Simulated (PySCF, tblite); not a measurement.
# C4H8N2S: diradical character, part 3 of 4

tblite 0.8.0 and PySCF 2.14.0. Atoms count from 0.

## 12. Diradical character: CASSCF and SC-NEVPT2/def2-SVP (2,2), other SCF options, geometry of multiplicity 3

What the job is given:

```
{"job": {"kind": "cas", "basis": "def2-SVP", "active": "magnetic", "scf": {"max_cycle": 86}, "max_cycle": 30}, "charge": 0, "high_spin_multiplicity": 3}
C      3.277981    -0.730649     2.402060
N      4.613538     0.540815     0.508934
C      2.717135     1.245821    -1.377554
C      0.212455     0.807119     0.061007
S     -2.326587     0.082141    -2.075068
C     -4.930261     0.178730     0.130599
N      0.768681    -1.252467     1.846511
H      6.176148    -0.329511    -0.202124
H      2.907288     3.221124    -2.004231
H      2.798625     0.015919    -3.067463
H     -0.268536     2.508783     1.162734
H     -5.279508     2.116330     0.797102
H     -6.612021    -0.504835    -0.875610
H     -4.545123    -1.059498     1.751926
H      0.490373    -2.951764     0.941365
```

With the program's defaults for keys left out, this is: CASSCF and SC-NEVPT2/def2-SVP spin states, gas phase.

Output:

```text
start orbitals: natural orbitals of the high-spin HF determinant (not converged)
active space: 2 electrons in 2 orbitals, 30 closed; orbitals optimised for multiplicities 3 1
macro   0  E = -659.4720531122  dE =  0.000e+00  |g| = 5.224e-01
macro   1  E = -659.5070451125  dE = -3.499e-02  |g| = 6.388e-01
macro   2  E = -659.4391621953  step rejected
macro   3  E = -659.5431937285  dE = -3.615e-02  |g| = 3.717e-01
macro   4  E = -659.5806303917  dE = -3.744e-02  |g| = 3.230e-01
macro   5  E = -659.5513190480  step rejected
macro   6  E = -659.6082594892  dE = -2.763e-02  |g| = 3.288e-01
macro   7  E = -659.6036381219  step rejected
macro   8  E = -659.6269424214  dE = -1.868e-02  |g| = 3.031e-01
macro   9  E = -659.6495344902  dE = -2.259e-02  |g| = 2.287e-01
macro  10  E = -659.6631272779  dE = -1.359e-02  |g| = 1.643e-01
macro  11  E = -659.6712601142  dE = -8.133e-03  |g| = 2.435e-01
macro  12  E = -659.6784493283  dE = -7.189e-03  |g| = 1.702e-01
macro  13  E = -659.6819537799  dE = -3.504e-03  |g| = 4.466e-02
macro  14  E = -659.6824173767  dE = -4.636e-04  |g| = 4.474e-02
macro  15  E = -659.6828372544  dE = -4.199e-04  |g| = 2.315e-02
macro  16  E = -659.6831239746  dE = -2.867e-04  |g| = 1.623e-02
macro  17  E = -659.6832487068  dE = -1.247e-04  |g| = 1.457e-02
macro  18  E = -659.6833649518  dE = -1.162e-04  |g| = 1.143e-02
macro  19  E = -659.6834576336  dE = -9.268e-05  |g| = 1.259e-02
macro  20  E = -659.6835355337  dE = -7.790e-05  |g| = 1.102e-02
macro  21  E = -659.6836571242  dE = -1.216e-04  |g| = 1.074e-02
macro  22  E = -659.6838480503  dE = -1.909e-04  |g| = 1.486e-02
macro  23  E = -659.6842186939  dE = -3.706e-04  |g| = 2.390e-02
macro  24  E = -659.6848987294  dE = -6.800e-04  |g| = 3.840e-02
macro  25  E = -659.6856332053  dE = -7.345e-04  |g| = 4.630e-02
macro  26  E = -659.6864904153  dE = -8.572e-04  |g| = 3.210e-02
macro  27  E = -659.6873713817  dE = -8.810e-04  |g| = 3.731e-02
macro  28  E = -659.6877050565  dE = -3.337e-04  |g| = 2.616e-02
macro  29  E = -659.6880375949  dE = -3.325e-04  |g| = 2.144e-02
macro  30  E = -659.6882519820  dE = -2.144e-04  |g| = 1.739e-02
CASSCF not converged, mean energy = -659.6882519820
2S+1 = 3  root 0  E(CAS) = -659.68774971  E(NEVPT2) = -660.76101280  occupations 1.000 1.000
2S+1 = 1  root 0  E(CAS) = -659.68875426  E(NEVPT2) = -660.76441500  occupations 1.106 0.894
2S+1 = 1  root 1  E(CAS) = -659.28258335  E(NEVPT2) = -661.03900496  occupations 2.000 0.000
2S+1 = 1  root 2  E(CAS) = -659.16267506  E(NEVPT2) = -662.38809512  occupations 2.000 0.000
```

It took 40 s on 1 thread of Intel Xeon at 2.70GHz, shared host; peak memory 0.61 GiB.

Diagnosis: the input is at fault (coordinates in bohr read as angstrom), so numbers printed on the way are no properties; the log names what stopped the run.

## 13. Diradical character: CASSCF and SC-NEVPT2/def2-SVP (2,2), geometry of multiplicity 1

What the job is given:

```
{"job": {"kind": "cas", "basis": "def2-SVP", "active": "magnetic"}, "charge": 0, "high_spin_multiplicity": 3}
C      1.684881    -0.880074     0.962448
N      2.230770    -0.323444    -0.124856
C      1.480209     0.776017    -0.719832
C      0.137178     0.644839     0.009100
S     -1.111646    -0.031430    -1.152700
C     -2.517681    -0.179449    -0.034722
N      0.498823    -0.249762     1.091304
H      3.166698    -0.553265    -0.425193
H      1.954006     1.751129    -0.509929
H      1.374959     0.675702    -1.811551
H     -0.243872     1.607968     0.384135
H     -2.771176     0.787124     0.428411
H     -3.373655    -0.508923    -0.639721
H     -2.341224    -0.935335     0.745452
H     -0.168170    -0.523597     1.797754
```

Level: CASSCF and SC-NEVPT2/def2-SVP spin states, gas phase.

Output:

```text
start orbitals: natural orbitals of the high-spin HF determinant (converged)
active space: 2 electrons in 2 orbitals, 30 closed; orbitals optimised for multiplicities 3 1
macro   0  E = -662.1198966932  dE =  0.000e+00  |g| = 2.304e-01
macro   1  E = -662.1247567348  dE = -4.860e-03  |g| = 7.696e-02
macro   2  E = -662.1253486147  dE = -5.919e-04  |g| = 2.945e-02
macro   3  E = -662.1254086694  dE = -6.005e-05  |g| = 6.974e-03
macro   4  E = -662.1254150436  dE = -6.374e-06  |g| = 2.875e-03
macro   5  E = -662.1254157828  dE = -7.392e-07  |g| = 8.081e-04
macro   6  E = -662.1254158459  dE = -6.309e-08  |g| = 2.218e-04
CASSCF converged, mean energy = -662.1254158459
2S+1 = 3  root 0  E(CAS) = -662.06470256  E(NEVPT2) = -663.03165088  occupations 1.000 1.000
2S+1 = 1  root 0  E(CAS) = -662.18612913  E(NEVPT2) = -663.17039405  occupations 1.970 0.030
2S+1 = 1  root 1  E(CAS) = -661.94601838  E(NEVPT2) = -662.95354752  occupations 1.001 0.999
2S+1 = 1  root 2  E(CAS) = -661.70160003  E(NEVPT2) = -662.71723921  occupations 1.970 0.030
D(spin-spin) = 0.6251 cm-1, E/D = 0.284
D(spin-orbit) = -0.0027 cm-1, D(total) = 0.6224 cm-1, E/D = 0.286
```

Wall time 13 s (1 thread of Intel Xeon at 2.70GHz, shared host); peak memory 0.55 GiB.

Key values:

```csv
quantity,value
low less high spin (NEVPT2),-87.1 kcal/mol
diradical index y0,0.03
zero-field D,0.622 cm⁻¹
```

## 14. Diradical character: CASSCF and SC-NEVPT2/def2-SVP (2,2), geometry of multiplicity 1

The job, as its differences from that of step 13:

```diff
@@ -1,2 +1,2 @@
-{"job": {"kind": "cas", "basis": "def2-SVP", "active": "magnetic"}, "charge": 0, "high_spin_multiplicity": 3}
+{"job": {"kind": "cas", "basis": "def2-SVP", "active": "natural", "max": 8, "thr": 0.006, "orbitals": "high"}, "charge": 0, "high_spin_multiplicity": 3}
 C      1.684881    -0.880074     0.962448
```

Method: CASSCF and SC-NEVPT2/def2-SVP spin states, gas phase.

Output:

```text
start orbitals: natural orbitals of the high-spin HF determinant (converged)
active space: 2 electrons in 2 orbitals, 30 closed; orbitals optimised for multiplicities 3
macro   0  E = -662.0687402954  dE =  0.000e+00  |g| = 1.616e-02
macro   1  E = -662.0688044781  dE = -6.418e-05  |g| = 6.998e-03
macro   2  E = -662.0688141098  dE = -9.632e-06  |g| = 2.170e-03
macro   3  E = -662.0688147989  dE = -6.891e-07  |g| = 7.134e-04
macro   4  E = -662.0688149215  dE = -1.225e-07  |g| = 2.494e-04
macro   5  E = -662.0688149396  dE = -1.811e-08  |g| = 1.422e-04
CASSCF converged, mean energy = -662.0688149396
2S+1 = 3  root 0  E(CAS) = -662.06881494  E(NEVPT2) = -663.03048116  occupations 1.000 1.000
2S+1 = 1  root 0  E(CAS) = -662.17060516  E(NEVPT2) = -663.16457978  occupations 1.967 0.033
2S+1 = 1  root 1  E(CAS) = -661.95019281  E(NEVPT2) = -662.95040883  occupations 1.002 0.998
2S+1 = 1  root 2  E(CAS) = -661.70796235  E(NEVPT2) = -662.71622237  occupations 1.967 0.033
D(spin-spin) = 0.6846 cm-1, E/D = 0.272
D(spin-orbit) = -0.0030 cm-1, D(total) = 0.6816 cm-1, E/D = 0.273
```

Run time: 6.5 s. Hardware: 1 thread of Intel Xeon at 2.70GHz, shared host; peak memory 0.55 GiB.

J and the spin gap of this run are not to be taken as properties: the orbitals were optimised for multiplicity 3 alone, so the other state lies too high.

## 15. Diradical character: HF/def2-SVP, geometry of multiplicity 1

The job, as its differences from that of step 14:

```diff
@@ -1,2 +1,2 @@
-{"job": {"kind": "cas", "basis": "def2-SVP", "active": "natural", "max": 8, "thr": 0.006, "orbitals": "high"}, "charge": 0, "high_spin_multiplicity": 3}
+{"job": {"kind": "bs", "xc": "HF", "basis": "def2-SVP", "rks": true, "grid": 1}, "charge": 0, "high_spin_multiplicity": 3}
 C      1.684881    -0.880074     0.962448
```

Level: HF/def2-SVP high-spin, broken-symmetry and restricted single points, gas phase.

Output:

```text
high-spin state, multiplicity 3
final grid: 121544 points
cycle   1  E = -661.8347019757  dE =  1.847e+00  |g| = 4.130e-01  |ddm| = 3.980e+00
cycle   2  E = -661.9834598721  dE = -1.488e-01  |g| = 2.493e-01  |ddm| = 2.004e+00
cycle   3  E = -662.0385272547  dE = -5.507e-02  |g| = 9.765e-02  |ddm| = 5.313e-01
cycle   4  E = -662.0642437359  dE = -2.572e-02  |g| = 5.169e-02  |ddm| = 6.281e-01
cycle   5  E = -662.0716313063  dE = -7.388e-03  |g| = 2.422e-02  |ddm| = 3.255e-01
cycle   6  E = -662.0730440561  dE = -1.413e-03  |g| = 1.168e-02  |ddm| = 1.181e-01
cycle   7  E = -662.0734242245  dE = -3.802e-04  |g| = 4.561e-03  |ddm| = 5.795e-02
cycle   8  E = -662.0734809970  dE = -5.677e-05  |g| = 1.849e-03  |ddm| = 2.058e-02
cycle   9  E = -662.0734896285  dE = -8.632e-06  |g| = 7.820e-04  |ddm| = 8.428e-03
cycle  10  E = -662.0734908707  dE = -1.242e-06  |g| = 3.540e-04  |ddm| = 3.009e-03
cycle  11  E = -662.0734911233  dE = -2.526e-07  |g| = 1.690e-04  |ddm| = 1.370e-03
cycle  12  E = -662.0734911964  dE = -7.309e-08  |g| = 8.242e-05  |ddm| = 8.481e-04
cycle  13  E = -662.0734912146  dE = -1.821e-08  |g| = 4.111e-05  |ddm| = 4.340e-04
cycle  14  E = -662.0734912194  dE = -4.783e-09  |g| = 2.061e-05  |ddm| = 2.292e-04
converged SCF energy = -662.0734912194

broken-symmetry state, M_S = 0, start: spins of the second site flipped
final grid: 57056 points
cycle   1  E = -662.1158937258  dE = -8.248e-02  |g| = 1.129e-01  |ddm| = 5.273e-01
cycle   2  E = -662.1451648113  dE = -2.927e-02  |g| = 7.434e-02  |ddm| = 2.764e-01
cycle   3  E = -662.1657262620  dE = -2.056e-02  |g| = 4.903e-02  |ddm| = 2.947e-01
cycle   4  E = -662.1745286170  dE = -8.802e-03  |g| = 2.990e-02  |ddm| = 2.125e-01
cycle   5  E = -662.1799651387  dE = -5.437e-03  |g| = 1.400e-02  |ddm| = 2.393e-01
cycle   6  E = -662.1814667026  dE = -1.502e-03  |g| = 7.002e-03  |ddm| = 1.490e-01
cycle   7  E = -662.1817266513  dE = -2.599e-04  |g| = 2.848e-03  |ddm| = 6.345e-02
cycle   8  E = -662.1817708360  dE = -4.418e-05  |g| = 8.030e-04  |ddm| = 3.182e-02
cycle   9  E = -662.1817735100  dE = -2.674e-06  |g| = 2.972e-04  |ddm| = 7.678e-03
cycle  10  E = -662.1817737289  dE = -2.189e-07  |g| = 1.577e-04  |ddm| = 1.803e-03
cycle  11  E = -662.1817737835  dE = -5.461e-08  |g| = 8.502e-05  |ddm| = 1.269e-03
cycle  12  E = -662.1817738122  dE = -2.872e-08  |g| = 4.339e-05  |ddm| = 6.615e-04
cycle  13  E = -662.1817738172  dE = -4.996e-09  |g| = 1.894e-05  |ddm| = 2.945e-04
converged SCF energy = -662.1817738172

<S^2> high spin = 2.0107, broken symmetry = 0.0000
E(HS) - E(BS) = 23765.28 cm-1
J_noodleman = -23765.28 cm-1
J_unprojected = -11882.64 cm-1
J_yamaguchi = -11819.43 cm-1

restricted closed-shell singlet
final grid: 57056 points
cycle   1  E = -662.1795479228  dE = -1.605e-02  |g| = 7.650e-02  |ddm| = 4.528e-01
cycle   2  E = -662.1812139197  dE = -1.666e-03  |g| = 4.550e-02  |ddm| = 1.106e-01
cycle   3  E = -662.1816885947  dE = -4.747e-04  |g| = 9.700e-03  |ddm| = 5.080e-02
cycle   4  E = -662.1817697185  dE = -8.112e-05  |g| = 2.573e-03  |ddm| = 3.221e-02
cycle   5  E = -662.1817733280  dE = -3.610e-06  |g| = 9.616e-04  |ddm| = 5.013e-03
cycle   6  E = -662.1817737860  dE = -4.580e-07  |g| = 2.165e-04  |ddm| = 2.065e-03
cycle   7  E = -662.1817738145  dE = -2.848e-08  |g| = 8.421e-05  |ddm| = 5.630e-04
cycle   8  E = -662.1817738179  dE = -3.481e-09  |g| = 2.572e-05  |ddm| = 1.818e-04
converged SCF energy = -662.1817738179
```

It took 7.5 s on 1 thread of Intel Xeon at 2.70GHz, shared host; peak memory 0.55 GiB.

The broken-symmetry state collapsed to a closed shell, so its J has no meaning.

Key values:

```csv
quantity,value
closed shell less high spin,-67.9 kcal/mol
```

## 16. Diradical character: PBE/def2-SVP, geometry of multiplicity 1

The job, as its differences from that of step 15:

```diff
@@ -1,2 +1,2 @@
-{"job": {"kind": "bs", "xc": "HF", "basis": "def2-SVP", "rks": true, "grid": 1}, "charge": 0, "high_spin_multiplicity": 3}
+{"job": {"kind": "bs", "xc": "PBE", "basis": "def2-SVP", "rks": true, "grid": 1}, "charge": 0, "high_spin_multiplicity": 3}
 C      1.684881    -0.880074     0.962448
```

Level: PBE/def2-SVP high-spin, broken-symmetry and restricted single points, gas phase.

Output:

```text
high-spin state, multiplicity 3
final grid: 57056 points
cycle   1  E = -663.9101228538  dE = -4.817e-02  |g| = 1.358e-01  |ddm| = 1.183e+00
cycle   2  E = -663.8875652970  dE =  2.256e-02  |g| = 2.385e-01  |ddm| = 6.158e-01
cycle   3  E = -663.9128347164  dE = -2.527e-02  |g| = 9.665e-02  |ddm| = 8.505e-01
cycle   4  E = -663.9196958379  dE = -6.861e-03  |g| = 1.682e-02  |ddm| = 4.652e-01
cycle   5  E = -663.9198840702  dE = -1.882e-04  |g| = 8.161e-03  |ddm| = 8.715e-02
cycle   6  E = -663.9199259060  dE = -4.184e-05  |g| = 1.990e-03  |ddm| = 1.825e-02
cycle   7  E = -663.9199274963  dE = -1.590e-06  |g| = 1.141e-03  |ddm| = 4.357e-03
cycle   8  E = -663.9199281336  dE = -6.373e-07  |g| = 2.261e-04  |ddm| = 1.958e-03
cycle   9  E = -663.9199281604  dE = -2.687e-08  |g| = 1.293e-04  |ddm| = 8.181e-04
cycle  10  E = -663.9199281678  dE = -7.343e-09  |g| = 6.541e-05  |ddm| = 3.789e-04
converged SCF energy = -663.9199281678

broken-symmetry state, M_S = 0, start: spins of the second site flipped
final grid: 57056 points
cycle   1  E = -664.0360138542  dE = -1.369e-01  |g| = 1.662e-01  |ddm| = 1.815e+00
cycle   2  E = -664.0116501078  dE =  2.436e-02  |g| = 2.867e-01  |ddm| = 8.797e-01
cycle   3  E = -664.0520497207  dE = -4.040e-02  |g| = 3.310e-02  |ddm| = 4.854e-01
cycle   4  E = -664.0523186136  dE = -2.689e-04  |g| = 2.297e-02  |ddm| = 7.813e-02
cycle   5  E = -664.0525764242  dE = -2.578e-04  |g| = 8.399e-03  |ddm| = 3.653e-02
cycle   6  E = -664.0526041056  dE = -2.768e-05  |g| = 4.156e-03  |ddm| = 1.451e-02
cycle   7  E = -664.0526127892  dE = -8.684e-06  |g| = 1.136e-03  |ddm| = 6.528e-03
cycle   8  E = -664.0526136113  dE = -8.221e-07  |g| = 4.994e-04  |ddm| = 2.249e-03
cycle   9  E = -664.0526138031  dE = -1.918e-07  |g| = 2.433e-04  |ddm| = 1.160e-03
cycle  10  E = -664.0526138584  dE = -5.528e-08  |g| = 7.304e-05  |ddm| = 6.405e-04
cycle  11  E = -664.0526138659  dE = -7.485e-09  |g| = 4.719e-05  |ddm| = 3.367e-04
converged SCF energy = -664.0526138659

<S^2> high spin = 2.0046, broken symmetry = 0.0000
E(HS) - E(BS) = 29121.14 cm-1
J_noodleman = -29121.14 cm-1
J_unprojected = -14560.57 cm-1
J_yamaguchi = -14527.21 cm-1

restricted closed-shell singlet
final grid: 57056 points
cycle   1  E = -664.0246889405  dE =  1.115e-02  |g| = 3.274e-01  |ddm| = 1.464e+00
cycle   2  E = -663.9241231630  dE =  1.006e-01  |g| = 7.351e-01  |ddm| = 1.485e+00
cycle   3  E = -664.0515248865  dE = -1.274e-01  |g| = 6.436e-02  |ddm| = 7.630e-01
cycle   4  E = -664.0523048829  dE = -7.800e-04  |g| = 3.690e-02  |ddm| = 1.220e-01
cycle   5  E = -664.0525923519  dE = -2.875e-04  |g| = 8.862e-03  |ddm| = 4.398e-02
cycle   6  E = -664.0526106883  dE = -1.834e-05  |g| = 3.432e-03  |ddm| = 1.892e-02
cycle   7  E = -664.0526137796  dE = -3.091e-06  |g| = 5.804e-04  |ddm| = 5.331e-03
cycle   8  E = -664.0526138538  dE = -7.415e-08  |g| = 2.348e-04  |ddm| = 9.548e-04
cycle   9  E = -664.0526138664  dE = -1.268e-08  |g| = 5.864e-05  |ddm| = 2.920e-04
cycle  10  E = -664.0526138674  dE = -9.477e-10  |g| = 1.151e-05  |ddm| = 1.105e-04
converged SCF energy = -664.0526138674
```

It took 37 s on 1 thread of Intel Xeon at 2.70GHz, shared host; peak memory 0.55 GiB.

The broken-symmetry state collapsed to a closed shell, so its J has no meaning.

In short:

```csv
quantity,value
closed shell less high spin,-83.3 kcal/mol
```

## 17. Diradical character: M06/def2-SVP, geometry of multiplicity 1

The job, as its differences from that of step 16:

```diff
@@ -1,2 +1,2 @@
-{"job": {"kind": "bs", "xc": "PBE", "basis": "def2-SVP", "rks": true, "grid": 1}, "charge": 0, "high_spin_multiplicity": 3}
+{"job": {"kind": "bs", "xc": "M06", "basis": "def2-SVP", "rks": true, "grid": 2}, "charge": 0, "high_spin_multiplicity": 3}
 C      1.684881    -0.880074     0.962448
```

Level: M06/def2-SVP high-spin, broken-symmetry and restricted single points, gas phase.

Output:

```text
high-spin state, multiplicity 3
final grid: 121544 points
cycle   1  E = -664.1374322790  dE =  3.251e-02  |g| = 3.080e-01  |ddm| = 9.759e-01
cycle   2  E = -663.8715985189  dE =  2.658e-01  |g| = 6.563e-01  |ddm| = 3.813e+00
cycle   3  E = -664.2097694203  dE = -3.382e-01  |g| = 9.530e-02  |ddm| = 3.506e+00
cycle   4  E = -664.2156772749  dE = -5.908e-03  |g| = 6.677e-02  |ddm| = 2.164e-01
cycle   5  E = -664.2183487943  dE = -2.672e-03  |g| = 2.058e-02  |ddm| = 1.491e-01
cycle   6  E = -664.2186449048  dE = -2.961e-04  |g| = 8.017e-03  |ddm| = 6.485e-02
cycle   7  E = -664.2187061243  dE = -6.122e-05  |g| = 3.968e-03  |ddm| = 3.899e-02
cycle   8  E = -664.2187190375  dE = -1.291e-05  |g| = 9.998e-04  |ddm| = 1.633e-02
cycle   9  E = -664.2187199671  dE = -9.296e-07  |g| = 5.593e-04  |ddm| = 4.956e-03
cycle  10  E = -664.2187202132  dE = -2.461e-07  |g| = 2.449e-04  |ddm| = 1.730e-03
cycle  11  E = -664.2187202608  dE = -4.759e-08  |g| = 1.170e-04  |ddm| = 6.860e-04
cycle  12  E = -664.2187202779  dE = -1.706e-08  |g| = 5.790e-05  |ddm| = 7.288e-04
cycle  13  E = -664.2187202804  dE = -2.464e-09  |g| = 1.214e-05  |ddm| = 2.119e-04
converged SCF energy = -664.2187202804

broken-symmetry state, M_S = 0, start: spins of the second site flipped
final grid: 121544 points
cycle   1  E = -664.3291142920  dE = -1.366e-01  |g| = 1.829e-01  |ddm| = 1.573e+00
cycle   2  E = -664.3337792496  dE = -4.665e-03  |g| = 2.051e-01  |ddm| = 7.189e-01
cycle   3  E = -664.3522568703  dE = -1.848e-02  |g| = 3.684e-02  |ddm| = 2.751e-01
cycle   4  E = -664.3528813770  dE = -6.245e-04  |g| = 1.160e-02  |ddm| = 5.684e-02
cycle   5  E = -664.3529483862  dE = -6.701e-05  |g| = 5.871e-03  |ddm| = 2.407e-02
cycle   6  E = -664.3529684749  dE = -2.009e-05  |g| = 1.218e-03  |ddm| = 9.891e-03
cycle   7  E = -664.3529698361  dE = -1.361e-06  |g| = 6.131e-04  |ddm| = 3.212e-03
cycle   8  E = -664.3529702742  dE = -4.381e-07  |g| = 2.565e-04  |ddm| = 1.560e-03
cycle   9  E = -664.3529704016  dE = -1.274e-07  |g| = 1.311e-04  |ddm| = 9.230e-04
cycle  10  E = -664.3529704230  dE = -2.143e-08  |g| = 8.226e-05  |ddm| = 3.831e-04
cycle  11  E = -664.3529704298  dE = -6.728e-09  |g| = 3.255e-05  |ddm| = 2.071e-04
converged SCF energy = -664.3529704298

<S^2> high spin = 2.0060, broken symmetry = 0.0000
E(HS) - E(BS) = 29464.50 cm-1
J_noodleman = -29464.50 cm-1
J_unprojected = -14732.25 cm-1
J_yamaguchi = -14687.93 cm-1

restricted closed-shell singlet
final grid: 121544 points
cycle   1  E = -664.3404552415  dE = -5.191e-03  |g| = 2.252e-01  |ddm| = 9.957e-01
cycle   2  E = -664.3260226044  dE =  1.443e-02  |g| = 3.451e-01  |ddm| = 6.721e-01
cycle   3  E = -664.3528960842  dE = -2.687e-02  |g| = 1.638e-02  |ddm| = 3.536e-01
cycle   4  E = -664.3529550842  dE = -5.900e-05  |g| = 7.882e-03  |ddm| = 3.459e-02
cycle   5  E = -664.3529699172  dE = -1.483e-05  |g| = 1.551e-03  |ddm| = 9.384e-03
cycle   6  E = -664.3529702948  dE = -3.776e-07  |g| = 7.415e-04  |ddm| = 1.999e-03
cycle   7  E = -664.3529704249  dE = -1.301e-07  |g| = 1.631e-04  |ddm| = 1.059e-03
cycle   8  E = -664.3529704295  dE = -4.673e-09  |g| = 8.351e-05  |ddm| = 2.499e-04
converged SCF energy = -664.3529704295
```

Wall time 96 s (1 thread of Intel Xeon at 2.70GHz, shared host); peak memory 0.62 GiB.

The broken-symmetry state collapsed to a closed shell, so its J has no meaning.

In short:

```csv
quantity,value
closed shell less high spin,-84.2 kcal/mol
```

## 18. Diradical character: CASSCF and SC-NEVPT2/def2-SVP (2,2) in dimethylsulfoxide, geometry of multiplicity 1

The job, as its differences from that of step 17:

```diff
@@ -1,2 +1,2 @@
-{"job": {"kind": "bs", "xc": "M06", "basis": "def2-SVP", "rks": true, "grid": 2}, "charge": 0, "high_spin_multiplicity": 3}
+{"job": {"kind": "cas", "basis": "def2-SVP", "active": "magnetic", "conv": 0.001, "orbitals": "low", "solvent": "dimethylsulfoxide"}, "charge": 0, "high_spin_multiplicity": 3}
 C      1.684881    -0.880074     0.962448
```

Method: CASSCF and SC-NEVPT2/def2-SVP spin states, IEF-PCM dimethylsulfoxide.

Output:

```text
start orbitals: natural orbitals of the high-spin HF determinant (converged)
active space: 2 electrons in 2 orbitals, 30 closed; orbitals optimised for multiplicities 1
macro   0  E = -662.1820834852  dE =  0.000e+00  |g| = 4.649e-01
macro   1  E = -662.2021159032  dE = -2.003e-02  |g| = 1.609e-01
macro   2  E = -662.2048882511  dE = -2.772e-03  |g| = 7.353e-02
macro   3  E = -662.2052379330  dE = -3.497e-04  |g| = 2.098e-02
macro   4  E = -662.2052698875  dE = -3.195e-05  |g| = 7.430e-03
macro   5  E = -662.2052743598  dE = -4.472e-06  |g| = 2.895e-03
macro   6  E = -662.2052755110  dE = -1.151e-06  |g| = 1.190e-03
macro   7  E = -662.2052756709  dE = -1.598e-07  |g| = 4.919e-04
CASSCF converged, mean energy = -662.2052756709
2S+1 = 3  root 0  E(CAS) = -661.91676747  E(NEVPT2) = -662.98501387  occupations 1.000 1.000
2S+1 = 1  root 0  E(CAS) = -662.20527567  E(NEVPT2) = -663.17482666  occupations 1.971 0.029
2S+1 = 1  root 1  E(CAS) = -661.70913008  E(NEVPT2) = -662.90639126  occupations 1.001 0.999
2S+1 = 1  root 2  E(CAS) = -661.33276012  E(NEVPT2) = -662.74419788  occupations 1.971 0.029
D(spin-spin) = -1.0956 cm-1, E/D = 0.076
D(spin-orbit) = 0.0011 cm-1, D(total) = -1.0961 cm-1, E/D = 0.077
```

It took 17 s on 1 thread of Intel Xeon at 2.70GHz, shared host; peak memory 0.61 GiB.

The solvent's field is frozen at that of the high-spin determinant; only differences between these total energies have meaning.

J and the spin gap of this run are not to be taken as properties: the orbitals were optimised for multiplicity 1 alone, so the other state lies too high.

(Continued in part 4 of 4.)
